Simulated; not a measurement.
# LaSi2: the cost of one run

Method: DFT PBE+D3(BJ), scalar-relativistic, plane waves, PAW.

### 1 The system as given

Symmetry: P3m1, No. 156, trigonal system. Conventional cell: a = 3.850 Å, b = 3.850 Å, c = 30.000 Å, α = 90.00°, β = 90.00°, γ = 120.00°. Around La (site symmetry 3m) lie 6 Si at 2.80 to 3.20 Å. Si (site symmetry 3m) has 3 Si at 2.30 Å and 3 La at 2.80 Å as nearest neighbours. Around Si (site symmetry 3m) lie 3 Si at 2.30 Å and 3 La at 3.20 Å.

As a file:

```cif
data_structure
_symmetry_space_group_name_H-M 'P3m1'
_symmetry_Int_Tables_number 156
_cell_length_a 3.8500
_cell_length_b 3.8500
_cell_length_c 30.0000
_cell_angle_alpha 90.000
_cell_angle_beta 90.000
_cell_angle_gamma 120.000
_cell_volume 385.10
loop_
_atom_site_label
_atom_site_type_symbol
_atom_site_symmetry_multiplicity
_atom_site_Wyckoff_symbol
_atom_site_fract_x
_atom_site_fract_y
_atom_site_fract_z
_atom_site_occupancy
La1 La 1 a 0.00000 0.00000 0.56667 1
Si1 Si 1 b 0.33333 0.66667 0.51000 1
Si2 Si 1 c 0.66667 0.33333 0.49000 1
```

### 2 Quick check of gap and forces

The sheet is isolated along c: the input cuts the Coulomb interaction between periodic copies.

input.yaml

```yaml
crystal:
  lattice:
    - [3.85, 0.0, 0.0]
    - [-1.925, 3.3341978046, 0.0]
    - [0.0, 0.0, 30.0]
  atoms:
    - { symbol: La, position: [0.0, 0.0, 0.5666666667] }
    - { symbol: Si, position: [0.3333333333, 0.6666666667, 0.51] }
    - { symbol: Si, position: [0.6666666667, 0.3333333333, 0.49] }
  periodic: [true, true, false]
basis:
  ecutwfc: 420
kpoints:
  mp_grid: { grid: [6, 6, 1] }
hamiltonian:
  xc: pbe
  dispersion: d3bj
scf:
  occupations: { method: gaussian, width: 0.1 }
output:
  forces: true
  stress: true
  eigenvalues: true
```

Run with:

```
$ dft run input.yaml --threads 2 --pin off --max-ram 4096MiB --backend cpu --events-out ev --progress --plain --runs-dir out
```

Q: Estimate wall time and peak memory on 2 threads of Arm Neoverse V1, shared host.

About 3.3 s, with a peak of 0.49 GiB.
